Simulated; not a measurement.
# TiB: what a guessed cell relaxes into

Where does this trial cell of TiB go when cell and atoms are let free?

Computed with an electronic-structure code (DFT PBE, scalar-relativistic, plane waves, PAW, unless a step's input says otherwise).

### 1 The structure to begin with

It takes space group P6/mmm (No. 191, hexagonal). Conventional cell: a = 2.524 Å, b = 2.524 Å, c = 4.018 Å, α = 90.00°, β = 90.00°, γ = 120.00°. Around Ti (site symmetry 6/mmm) lie 2 B at 2.01 Å. B (site symmetry 6/mmm) is surrounded by 2 Ti at 2.01 Å.

Coordinates:

```
Ti B
1.0
     2.52421    0.00000    0.00000
    -1.26210    2.18603    0.00000
     0.00000    0.00000    4.01813
Ti B
1 1
Direct
  0.00000 0.00000 0.50000
  0.00000 0.00000 0.00000
```

A structure generator made this guess: random cell by space group and Wyckoff sites (P6/mmm, No. 191). Its size is a rough estimate.

### 2 Probe: one point on a coarse mesh

The input, input.yaml:

```yaml
crystal:
  lattice:
    - [2.52420764, 0.0, 0.0]
    - [-1.26210382, 2.18602794, 0.0]
    - [0.0, 0.0, 4.0181309]
  atoms:
    - { symbol: Ti, position: [0.0, 0.0, 0.5] }
    - { symbol: B, position: [0.0, 0.0, 0.0] }
basis:
  ecutwfc: 420
kpoints:
  mp_grid: { grid: [6, 6, 4] }
hamiltonian:
  xc: pbe
scf:
  occupations: { method: gaussian, width: 0.1 }
  lower_state_search: "off"
output:
  forces: true
  stress: true
  eigenvalues: true
```

Started as:

```console
dft run input.yaml --threads 1 --pin off --max-ram 2560MiB --backend cpu --events-out ev --progress --plain --runs-dir out
```

Output, shortened:

```text
Warning: RAYON_NUM_THREADS=1 ignored (pool sized by the plan → 1); use --threads N
[...]
Pseudopotentials: kind: paw
Pseudopotential: Ti, paw, valence charge 12, recommended cutoff 420 eV (normal), Ti.paw
Pseudopotential: B, paw, valence charge 3, recommended cutoff 420 eV (normal), B.paw
Functional definition: PBE
[...]
Crystal: 2 atoms, lattice volume = 22.172 Å³
Basis set: ecut = 420 eV, 439 PW (Γ), exchange–correlation on 36×36×54 points (8 copies of the dense FFT grid, shifted against one another)
Bands: 12, of which v1, the nominal top of the filled ones, is band 8 counted from 1 (7 counted from 0)
Symmetry: 24 space group operations
Space group: P6/mmm (ITA 191), of the structure as read, at distance tolerance 2.8e-5 Å
[...]
SCF converged after 9 iterations
Free energy (F): -2652.111427 eV
[...]
E sigma→0 (E₀):  -2652.105029 eV
Entropy (-TS):   -0.012795 eV (-6.397 meV/atom)
Fermi energy:    13.673782 eV
[...]
--- Forces (eV/Å), atoms counted from 1 ---
  atom   1  Ti     0.00000000     0.00000000     0.00000000
  atom   2  B      0.00000000     0.00000000     0.00000000
[...]
--- Stress (GPa, compression-positive) ---
       15.287472       0.000000       0.000000
        0.000000      15.287472       0.000000
        0.000000       0.000000      77.951321
  P = ⅓ Tr σ = 36.1754 GPa (361.754 kbar)
--- Band table (eV; the first three rows and the last of 21) ---
  k-point 0: bands = ["-42.2090", "-18.6191", "-17.5351", "-17.5351", "2.8723", "11.0547", "11.9642", "15.3486", "15.3486", "17.9615", "17.9615", "20.9253"]
[...]
```

It took 4.1 s on 1 thread of Intel Xeon at 2.50GHz (Skylake/Cascade Lake), shared host; peak memory 0.28 GiB.

From the probe: pressure 36.2 GPa, largest force 0.00 eV/Å, gap on this mesh none (metal). A cheap, loose relaxation comes first.

[end of part 1 of 3]
